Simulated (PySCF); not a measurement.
# C₄H₇NSi: core binding energies at several levels of theory

Aim: compute the core binding energies of C₄H₇NSi (`C[Si@@H]1C[C@H]1C#N`) at several levels, and see how far they spread and what each costs.

Programs: PySCF 2.14.0, with density-fitted response routines of our own. Each step states its level of theory. These are calculated values for one molecule in the gas phase, unless marked as measured. Atoms count from 0, in the outputs and in this text.

### 1 Starting geometry

13 atoms, charge 0, multiplicity 1; geometry from: GFN2-xTB. The atoms were then displaced at random by about 0.01 Å, so the start is not that level's minimum.

Bonds of the start (Å): C0–Si1 1.91, Si1–C2 1.89, C2–C3 1.55, C3–C4 1.43, C4–N5 1.16, C3–Si1 1.89, C0–H6 1.10, C0–H7 1.09, C0–H8 1.06, Si1–H9 1.46, C2–H10 1.08, C2–H11 1.07, C3–H12 1.08.

### 2 Geometry optimisation at PBE0-D3(BJ)/def2-SVP

The job: settings as JSON, then the geometry in Å.

```
{"job": {"xc": "PBE0", "basis": "def2-SVP", "d3": "d3bj", "grid": 1, "shake": 0.01, "kind": "geom"}, "charge": 0, "multiplicity": 1}
C      2.168220     0.072810     0.089170
Si     0.394330    -0.052540     0.783320
C     -0.882630    -1.104460    -0.131820
C     -1.000660     0.415520    -0.400510
C     -2.190960     1.020090     0.109270
N     -3.119820     1.533850     0.571190
H      2.570610     1.085070     0.262960
H      2.176830    -0.078080    -0.990840
H      2.809000    -0.616850     0.572870
H      0.194440     0.200880     2.211360
H     -1.688980    -1.555890     0.431800
H     -0.590390    -1.691150    -0.983470
H     -0.834160     0.753870    -1.414220
```

On the command line:

```bash
OMP_NUM_THREADS=1 python probes_run.py task.json out
```

The driver reads the jobs from task.json and runs them one after another.

The log of the run:

```text
step   0  E = -500.22402930  max force = 0.029469
step   1  E = -500.22735532  max force = 0.014302
step   2  E = -500.22859499  max force = 0.004525
step   3  E = -500.22887128  max force = 0.002921
step   4  E = -500.22896245  max force = 0.001747
step   5  E = -500.22899230  max force = 0.000561
step   6  E = -500.22900104  max force = 0.000425
optimisation converged
```

It took 35 s on 1 thread of Arm Neoverse V2, shared host; peak memory 0.51 GiB.

Relaxation path:

| step | energy from step 0 (eV) | largest force component (eV/Å) |
| --- | --- | --- |
| 0 | 0.0000 | 1.5154 |
| 1 | -0.0905 | 0.7354 |
| 2 | -0.1242 | 0.2327 |
| 3 | -0.1318 | 0.1502 |
| 4 | -0.1342 | 0.0898 |
| 5 | -0.1351 | 0.0288 |
| 6 | -0.1353 | 0.0219 |

Close pairs (by a distance rule), those that changed most:

| bond | before (Å) | after (Å) | change (Å) |
| --- | --- | --- | --- |
| C0–Si1 | 1.909 | 1.863 | -0.046 |
| C0–H8 | 1.058 | 1.101 | +0.043 |
| Si1–C2 | 1.891 | 1.850 | -0.040 |
| C2–H11 | 1.075 | 1.095 | +0.020 |
| Si1–H9 | 1.464 | 1.482 | +0.018 |
| C3–H12 | 1.082 | 1.098 | +0.016 |
| C2–H10 | 1.082 | 1.095 | +0.013 |
| C0–H7 | 1.091 | 1.100 | +0.010 |

The end geometry stands in the next job.

| at the end point | value |
| --- | --- |
| point group (found at 0.08 Å tolerance) | C1 |
| rotational constants (GHz, main isotopes) | 7.314, 1.588, 1.475 |
| dipole moment (D) | 5.49 |

### 3 Core-electron binding energies: SCAN, X2C

The job: settings as JSON, then the geometry in Å.

```
{"job": {"kind": "xps"}, "charge": 0, "multiplicity": 1}
C      2.063839     0.203182    -0.446168
Si     0.543416     0.106430     0.625753
C     -0.758148    -1.173743     0.323990
C     -1.147378     0.237677    -0.198629
C     -2.233045     0.924948     0.432544
N     -3.099023     1.479068     0.971133
H      2.441326     1.235279    -0.501856
H      1.826353    -0.134977    -1.465801
H      2.867407    -0.437241    -0.050613
H      0.634901     0.676406     1.991082
H     -1.353935    -1.540227     1.166735
H     -0.622403    -1.931240    -0.455208
H     -1.152128     0.344809    -1.290904
```

Method: delta-SCF UKS SCAN, pcX-2 on the ionised atom, pcseg-1 elsewhere, spin-free X2C.

The log of the run:

```text
ground state, core basis on atom 0 (C), 154 functions
  cycle   1  E = -501.23469631  |g| = 6.02e-01
  cycle   2  E = -501.03137674  |g| = 1.07e+00
  cycle   3  E = -501.29981264  |g| = 3.57e-01
  cycle   4  E = -501.32952439  |g| = 5.31e-02
  cycle   5  E = -501.33013707  |g| = 2.73e-02
  cycle   6  E = -501.33033778  |g| = 6.49e-03
  cycle   7  E = -501.33034911  |g| = 2.53e-03
  cycle   8  E = -501.33035089  |g| = 5.85e-04
  cycle   9  E = -501.33034857  |g| = 1.64e-04
  E(ground) = -501.37251611 Eh
hole in C 1s of atom 0
  cycle   1  E = -490.06814290  |g| = 1.50e+00
  cycle   2  E = -489.25587879  |g| = 1.85e+00
  cycle   3  E = -490.53801210  |g| = 4.30e-01
  cycle   4  E = -490.55169633  |g| = 4.04e-01
  cycle   5  E = -490.62350939  |g| = 1.78e-01
  cycle   6  E = -490.63707023  |g| = 5.24e-02
  cycle   7  E = -490.63850979  |g| = 1.28e-02
  cycle   8  E = -490.63859634  |g| = 5.06e-03
  cycle   9  E = -490.63861119  |g| = 1.56e-03
  cycle  10  E = -490.63861356  |g| = 9.10e-04
  cycle  11  E = -490.63861376  |g| = 3.16e-04
  E(ion) = -490.67932018 Eh   <S^2> = 0.7674   hole on atom = 1.000   binding energy = 290.977 eV
ground state, core basis on atom 1 (Si), 165 functions
  cycle   1  E = -501.42841548  |g| = 2.87e-01
  cycle   2  E = -501.42841237  |g| = 3.97e-02
  cycle   3  E = -501.42804442  |g| = 4.95e-02
  cycle   4  E = -501.42844328  |g| = 2.91e-02
  cycle   5  E = -501.42863038  |g| = 4.88e-03
  cycle   6  E = -501.42863744  |g| = 4.57e-04
  E(ground) = -501.42902724 Eh
hole in Si 1s of atom 1
  cycle   1  E = -432.48331762  |g| = 4.35e+00
  cycle   2  E = -432.14517684  |g| = 2.33e+00
  cycle   3  E = -432.38419341  |g| = 1.37e+00
  cycle   4  E = -433.29465994  |g| = 7.15e-01
  cycle   5  E = -433.40660450  |g| = 5.43e-01
  cycle   6  E = -433.55137241  |g| = 6.49e-02
  cycle   7  E = -433.55288034  |g| = 4.43e-02
  cycle   8  E = -433.55399050  |g| = 8.19e-03
  cycle   9  E = -433.55401921  |g| = 2.96e-03
  cycle  10  E = -433.55402373  |g| = 1.15e-03
  cycle  11  E = -433.55402486  |g| = 4.23e-04
  E(ion) = -433.56186526 Eh   <S^2> = 0.7531   hole on atom = 1.000   binding energy = 1846.760 eV
hole in Si 2p of atom 1
  cycle   1  E = -497.14139668  |g| = 1.25e+00
  cycle   2  E = -496.69666624  |g| = 1.34e+00
  cycle   3  E = -497.29123759  |g| = 5.79e-01
  cycle   4  E = -497.42177647  |g| = 3.43e-01
  cycle   5  E = -497.46427263  |g| = 1.46e-01
  cycle   6  E = -497.47485167  |g| = 4.12e-02
  cycle   7  E = -497.47578060  |g| = 7.99e-03
  cycle   8  E = -497.47581238  |g| = 2.64e-03
  cycle   9  E = -497.47581647  |g| = 1.06e-03
  cycle  10  E = -497.47581765  |g| = 4.30e-04
  E(ion) = -497.48669785 Eh   <S^2> = 0.7526   hole on atom = 1.002   binding energy = 107.276 eV
  2p3/2 = 107.039 eV   2p1/2 = 107.663 eV
ground state, core basis on atom 2 (C), 154 functions
  cycle   1  E = -501.33248847  |g| = 6.21e-02
  cycle   2  E = -501.33231940  |g| = 3.66e-02
  cycle   3  E = -501.33238453  |g| = 3.60e-02
  cycle   4  E = -501.33263600  |g| = 1.84e-02
  cycle   5  E = -501.33271574  |g| = 2.82e-03
  cycle   6  E = -501.33271762  |g| = 4.18e-04
  E(ground) = -501.37464855 Eh
hole in C 1s of atom 2
  cycle   1  E = -490.06740113  |g| = 1.51e+00
  cycle   2  E = -488.99686640  |g| = 2.04e+00
  cycle   3  E = -490.48527838  |g| = 5.97e-01
  cycle   4  E = -490.41763238  |g| = 6.95e-01
  cycle   5  E = -490.64752799  |g| = 1.16e-01
  cycle   6  E = -490.65334892  |g| = 3.14e-02
  cycle   7  E = -490.65385769  |g| = 8.43e-03
  cycle   8  E = -490.65389623  |g| = 4.26e-03
  cycle   9  E = -490.65390769  |g| = 1.71e-03
  cycle  10  E = -490.65391004  |g| = 8.29e-04
  cycle  11  E = -490.65391204  |g| = 3.58e-04
  E(ion) = -490.69458775 Eh   <S^2> = 0.7725   hole on atom = 1.000   binding energy = 290.619 eV
ground state, core basis on atom 3 (C), 154 functions
  cycle   1  E = -501.33334814  |g| = 5.81e-02
  cycle   2  E = -501.33326343  |g| = 2.53e-02
  cycle   3  E = -501.33312781  |g| = 3.47e-02
  cycle   4  E = -501.33337879  |g| = 1.42e-02
  cycle   5  E = -501.33342630  |g| = 1.02e-03
  cycle   6  E = -501.33342741  |g| = 2.01e-04
  E(ground) = -501.37575710 Eh
hole in C 1s of atom 3
  cycle   1  E = -490.04569249  |g| = 1.52e+00
  cycle   2  E = -488.62411551  |g| = 2.28e+00
  cycle   3  E = -490.26354152  |g| = 8.88e-01
  cycle   4  E = -490.45414022  |g| = 6.13e-01
  cycle   5  E = -490.62643328  |g| = 1.00e-01
  cycle   6  E = -490.63033278  |g| = 2.64e-02
  cycle   7  E = -490.63069476  |g| = 9.15e-03
  cycle   8  E = -490.63075145  |g| = 4.03e-03
  cycle   9  E = -490.63076648  |g| = 2.21e-03
  cycle  10  E = -490.63077789  |g| = 1.19e-03
  cycle  11  E = -490.63077941  |g| = 6.18e-04
  cycle  12  E = -490.63078047  |g| = 3.28e-04
  E(ion) = -490.67112413 Eh   <S^2> = 0.7725   hole on atom = 1.000   binding energy = 291.288 eV
ground state, core basis on atom 4 (C), 154 functions
  cycle   1  E = -501.33526496  |g| = 5.82e-02
  cycle   2  E = -501.33504791  |g| = 3.53e-02
  cycle   3  E = -501.33447373  |g| = 6.11e-02
  cycle   4  E = -501.33531581  |g| = 8.06e-03
  cycle   5  E = -501.33533346  |g| = 5.23e-04
  cycle   6  E = -501.33533307  |g| = 1.35e-04
  E(ground) = -501.37937018 Eh
hole in C 1s of atom 4
  cycle   1  E = -490.06529022  |g| = 1.50e+00
  cycle   2  E = -486.16540399  |g| = 2.74e+00
  cycle   3  E = -489.86635806  |g| = 1.06e+00
  cycle   4  E = -490.24543670  |g| = 9.28e-01
  cycle   5  E = -490.59202435  |g| = 2.30e-01
  cycle   6  E = -490.61028247  |g| = 1.25e-01
  cycle   7  E = -490.61850811  |g| = 3.12e-02
  cycle   8  E = -490.61906721  |g| = 1.05e-02
  cycle   9  E = -490.61919015  |g| = 5.80e-03
  cycle  10  E = -490.61925641  |g| = 4.43e-03
  cycle  11  E = -490.61930534  |g| = 2.07e-03
  cycle  12  E = -490.61931851  |g| = 1.02e-03
  cycle  13  E = -490.61931917  |g| = 4.17e-04
  E(ion) = -490.66114559 Eh   <S^2> = 0.8121   hole on atom = 1.000   binding energy = 291.658 eV
ground state, core basis on atom 5 (N), 154 functions
  cycle   1  E = -501.34489287  |g| = 7.50e-02
  cycle   2  E = -501.34408925  |g| = 6.58e-02
  cycle   3  E = -501.34357435  |g| = 8.13e-02
  cycle   4  E = -501.34500333  |g| = 8.96e-03
  cycle   5  E = -501.34502309  |g| = 1.04e-03
  cycle   6  E = -501.34502475  |g| = 3.35e-04
  E(ground) = -501.38571490 Eh
hole in N 1s of atom 5
  cycle   1  E = -485.77657443  |g| = 1.84e+00
  cycle   2  E = -483.16154891  |g| = 2.66e+00
  cycle   3  E = -486.09142750  |g| = 8.07e-01
  cycle   4  E = -486.37767312  |g| = 4.80e-01
  cycle   5  E = -486.47576051  |g| = 2.09e-01
  cycle   6  E = -486.49141258  |g| = 5.32e-02
  cycle   7  E = -486.49281779  |g| = 1.85e-02
  cycle   8  E = -486.49304595  |g| = 8.97e-03
  cycle   9  E = -486.49312554  |g| = 4.52e-03
  cycle  10  E = -486.49316175  |g| = 3.04e-03
  cycle  11  E = -486.49317173  |g| = 9.33e-04
  cycle  12  E = -486.49317291  |g| = 3.35e-04
  E(ion) = -486.53336127 Eh   <S^2> = 0.8040   hole on atom = 1.000   binding energy = 404.153 eV
```

It took 45 s on 1 thread of Arm Neoverse V2, shared host; peak memory 0.58 GiB.

Binding energies by hole, beside the orbital energy of the ground state; the difference holds orbital relaxation and, for a density functional, its self-interaction error:

| hole | stands for | environment | ΔSCF (eV; 2p as the shell's mean) | −ε (eV) | ⟨S²⟩ |
| --- | --- | --- | --- | --- | --- |
| C1s on C0 | C0 | methyl carbon bonded to Si | 290.98 | 274.1 | 0.767 |
| Si1s on Si1 | Si1 | silicon bonded to 3 C, H, in a 3-membered ring | 1846.76 | 1793.9 | 0.753 |
| Si2p on Si1 | Si1 | silicon bonded to 3 C, H, in a 3-membered ring | 107.25 | 96.7 | 0.753 |
| C1s on C2 | C2 | three-membered-ring carbon | 290.62 | 274.2 | 0.772 |
| C1s on C3 | C3 | three-membered-ring carbon | 291.29 | 274.8 | 0.772 |
| C1s on C4 | C4 | nitrile carbon | 291.66 | 274.3 | 0.812 |
| N1s on N5 | N5 | nitrile nitrogen | 404.15 | 385.4 | 0.804 |

With the spin-orbit splitting: Si1 2p3/2 107.04, 2p1/2 107.66 eV. The table gives each 2p level as the mean over the whole 2p shell (two parts 2p3/2, one part 2p1/2), which differs a little from the single hole in the log.

### 4 Core-electron binding energies: B3LYP, X2C

Same as in step 3 but for these lines:

```diff
@@ -1,2 +1,2 @@
-{"job": {"kind": "xps"}, "charge": 0, "multiplicity": 1}
+{"job": {"kind": "xps", "xc": "B3LYP"}, "charge": 0, "multiplicity": 1}
 C      2.063839     0.203182    -0.446168
```

With the program's defaults for keys left out, this is: delta-SCF UKS B3LYP, pcX-2 on the ionised atom, pcseg-1 elsewhere, spin-free X2C.

The log of the run:

```text
ground state, core basis on atom 0 (C), 154 functions
  cycle   1  E = -501.39304181  |g| = 5.45e-01
  cycle   2  E = -501.23005632  |g| = 1.01e+00
  cycle   3  E = -501.45854615  |g| = 2.37e-01
  cycle   4  E = -501.47129872  |g| = 4.48e-02
  cycle   5  E = -501.47174056  |g| = 1.64e-02
  cycle   6  E = -501.47181212  |g| = 2.79e-03
  cycle   7  E = -501.47181358  |g| = 9.19e-04
  cycle   8  E = -501.47181415  |g| = 1.67e-04
  E(ground) = -501.47182106 Eh
hole in C 1s of atom 0
  cycle   1  E = -490.21342107  |g| = 1.51e+00
  cycle   2  E = -489.69667773  |g| = 1.71e+00
  cycle   3  E = -490.73463870  |g| = 2.95e-01
  cycle   4  E = -490.75742614  |g| = 1.89e-01
  cycle   5  E = -490.77431484  |g| = 6.42e-02
  cycle   6  E = -490.77567862  |g| = 2.98e-02
  cycle   7  E = -490.77612253  |g| = 3.96e-03
  cycle   8  E = -490.77613275  |g| = 1.56e-03
  cycle   9  E = -490.77613442  |g| = 5.84e-04
  cycle  10  E = -490.77613401  |g| = 3.33e-04
  E(ion) = -490.77618378 Eh   <S^2> = 0.7598   hole on atom = 1.000   binding energy = 291.043 eV
ground state, core basis on atom 1 (Si), 165 functions
  cycle   1  E = -501.54180575  |g| = 1.64e-01
  cycle   2  E = -501.54187250  |g| = 3.82e-02
  cycle   3  E = -501.54184634  |g| = 3.05e-02
  cycle   4  E = -501.54196157  |g| = 1.92e-02
  cycle   5  E = -501.54204238  |g| = 2.58e-03
  cycle   6  E = -501.54204297  |g| = 3.87e-04
  E(ground) = -501.54209839 Eh
hole in Si 1s of atom 1
  cycle   1  E = -432.63577467  |g| = 4.39e+00
  cycle   2  E = -432.69945824  |g| = 2.15e+00
  cycle   3  E = -433.20855492  |g| = 9.51e-01
  cycle   4  E = -433.57656233  |g| = 5.53e-01
  cycle   5  E = -433.67788986  |g| = 3.15e-01
  cycle   6  E = -433.72375131  |g| = 4.49e-02
  cycle   7  E = -433.72459044  |g| = 2.42e-02
  cycle   8  E = -433.72490091  |g| = 2.63e-03
  cycle   9  E = -433.72490440  |g| = 8.72e-04
  cycle  10  E = -433.72490501  |g| = 3.32e-04
  E(ion) = -433.72493093 Eh   <S^2> = 0.7522   hole on atom = 1.000   binding energy = 1845.399 eV
hole in Si 2p of atom 1
  cycle   1  E = -497.26273458  |g| = 1.23e+00
  cycle   2  E = -497.08821348  |g| = 1.16e+00
  cycle   3  E = -497.52750558  |g| = 3.75e-01
  cycle   4  E = -497.57883564  |g| = 2.30e-01
  cycle   5  E = -497.59809587  |g| = 8.71e-02
  cycle   6  E = -497.60170629  |g| = 2.35e-02
  cycle   7  E = -497.60200431  |g| = 3.08e-03
  cycle   8  E = -497.60200975  |g| = 1.10e-03
  cycle   9  E = -497.60201099  |g| = 5.25e-04
  cycle  10  E = -497.60201135  |g| = 2.63e-04
  E(ion) = -497.60206008 Eh   <S^2> = 0.7543   hole on atom = 1.002   binding energy = 107.214 eV
  2p3/2 = 106.976 eV   2p1/2 = 107.595 eV
ground state, core basis on atom 2 (C), 154 functions
  cycle   1  E = -501.47356661  |g| = 4.46e-02
  cycle   2  E = -501.47351255  |g| = 2.48e-02
  cycle   3  E = -501.47352299  |g| = 2.58e-02
  cycle   4  E = -501.47365954  |g| = 9.81e-03
  cycle   5  E = -501.47368051  |g| = 1.13e-03
  cycle   6  E = -501.47368166  |g| = 1.62e-04
  E(ground) = -501.47344155 Eh
hole in C 1s of atom 2
  cycle   1  E = -490.21384061  |g| = 1.52e+00
  cycle   2  E = -489.41219079  |g| = 1.92e+00
  cycle   3  E = -490.71228947  |g| = 4.23e-01
  cycle   4  E = -490.68055902  |g| = 4.95e-01
  cycle   5  E = -490.79039806  |g| = 6.74e-02
  cycle   6  E = -490.79241158  |g| = 1.57e-02
  cycle   7  E = -490.79254535  |g| = 3.48e-03
  cycle   8  E = -490.79255329  |g| = 1.66e-03
  cycle   9  E = -490.79255526  |g| = 5.94e-04
  cycle  10  E = -490.79255654  |g| = 2.38e-04
  E(ion) = -490.79229923 Eh   <S^2> = 0.7617   hole on atom = 1.000   binding energy = 290.649 eV
ground state, core basis on atom 3 (C), 154 functions
  cycle   1  E = -501.47387701  |g| = 4.30e-02
  cycle   2  E = -501.47379335  |g| = 2.49e-02
  cycle   3  E = -501.47374537  |g| = 2.93e-02
  cycle   4  E = -501.47392306  |g| = 8.78e-03
  cycle   5  E = -501.47394062  |g| = 4.15e-04
  E(ground) = -501.47389624 Eh
hole in C 1s of atom 3
  cycle   1  E = -490.19235399  |g| = 1.53e+00
  cycle   2  E = -489.17938912  |g| = 2.08e+00
  cycle   3  E = -490.56478776  |g| = 6.85e-01
  cycle   4  E = -490.64718986  |g| = 5.26e-01
  cycle   5  E = -490.76778655  |g| = 6.11e-02
  cycle   6  E = -490.76932959  |g| = 1.61e-02
  cycle   7  E = -490.76946571  |g| = 3.59e-03
  cycle   8  E = -490.76947293  |g| = 1.57e-03
  cycle   9  E = -490.76947555  |g| = 5.07e-04
  cycle  10  E = -490.76947568  |g| = 2.18e-04
  E(ion) = -490.76939403 Eh   <S^2> = 0.7607   hole on atom = 1.000   binding energy = 291.284 eV
ground state, core basis on atom 4 (C), 154 functions
  cycle   1  E = -501.47759063  |g| = 4.80e-02
  cycle   2  E = -501.47736967  |g| = 4.11e-02
  cycle   3  E = -501.47752321  |g| = 3.15e-02
  cycle   4  E = -501.47770289  |g| = 1.14e-02
  cycle   5  E = -501.47773250  |g| = 1.13e-03
  cycle   6  E = -501.47773322  |g| = 1.78e-04
  E(ground) = -501.47755960 Eh
hole in C 1s of atom 4
  cycle   1  E = -490.20875612  |g| = 1.51e+00
  cycle   2  E = -488.64999436  |g| = 2.22e+00
  cycle   3  E = -490.59782380  |g| = 4.89e-01
  cycle   4  E = -490.55530148  |g| = 6.24e-01
  cycle   5  E = -490.73536092  |g| = 1.89e-01
  cycle   6  E = -490.75027219  |g| = 5.21e-02
  cycle   7  E = -490.75159116  |g| = 1.38e-02
  cycle   8  E = -490.75172650  |g| = 4.52e-03
  cycle   9  E = -490.75177059  |g| = 3.06e-03
  cycle  10  E = -490.75179768  |g| = 1.84e-03
  cycle  11  E = -490.75180413  |g| = 4.72e-04
  E(ion) = -490.75159831 Eh   <S^2> = 0.7772   hole on atom = 1.000   binding energy = 291.868 eV
ground state, core basis on atom 5 (N), 154 functions
  cycle   1  E = -501.48488881  |g| = 5.85e-02
  cycle   2  E = -501.48388514  |g| = 7.49e-02
  cycle   3  E = -501.48472953  |g| = 3.97e-02
  cycle   4  E = -501.48506519  |g| = 2.22e-03
  cycle   5  E = -501.48506644  |g| = 5.25e-04
  cycle   6  E = -501.48506726  |g| = 1.09e-04
  E(ground) = -501.48497792 Eh
hole in N 1s of atom 5
  cycle   1  E = -485.92348002  |g| = 1.85e+00
  cycle   2  E = -483.94929246  |g| = 2.56e+00
  cycle   3  E = -486.36223815  |g| = 6.75e-01
  cycle   4  E = -486.53597572  |g| = 4.15e-01
  cycle   5  E = -486.62308405  |g| = 1.30e-01
  cycle   6  E = -486.62896336  |g| = 3.14e-02
  cycle   7  E = -486.62941661  |g| = 1.16e-02
  cycle   8  E = -486.62948769  |g| = 3.93e-03
  cycle   9  E = -486.62950129  |g| = 1.55e-03
  cycle  10  E = -486.62950501  |g| = 1.15e-03
  cycle  11  E = -486.62950768  |g| = 2.29e-04
  E(ion) = -486.62938788 Eh   <S^2> = 0.7737   hole on atom = 1.000   binding energy = 404.241 eV
```

Run time: 54 s. Hardware: 1 thread of Arm Neoverse V2, shared host; peak memory 0.63 GiB.

Binding energies by hole, beside the orbital energy of the ground state; the difference holds orbital relaxation and, for a density functional, its self-interaction error:

| hole | stands for | environment | ΔSCF (eV; 2p as the shell's mean) | −ε (eV) | ⟨S²⟩ |
| --- | --- | --- | --- | --- | --- |
| C1s on C0 | C0 | methyl carbon bonded to Si | 291.04 | 277.4 | 0.760 |
| Si1s on Si1 | Si1 | silicon bonded to 3 C, H, in a 3-membered ring | 1845.40 | 1803.4 | 0.752 |
| Si2p on Si1 | Si1 | silicon bonded to 3 C, H, in a 3-membered ring | 107.18 | 99.3 | 0.754 |
| C1s on C2 | C2 | three-membered-ring carbon | 290.65 | 277.5 | 0.762 |
| C1s on C3 | C3 | three-membered-ring carbon | 291.28 | 278.1 | 0.761 |
| C1s on C4 | C4 | nitrile carbon | 291.87 | 277.7 | 0.777 |
| N1s on N5 | N5 | nitrile nitrogen | 404.24 | 389.3 | 0.774 |

With the spin-orbit splitting: Si1 2p3/2 106.98, 2p1/2 107.60 eV. The table gives each 2p level as the mean over the whole 2p shell (two parts 2p3/2, one part 2p1/2), which differs a little from the single hole in the log.

(Continued in part 2 of 4.)
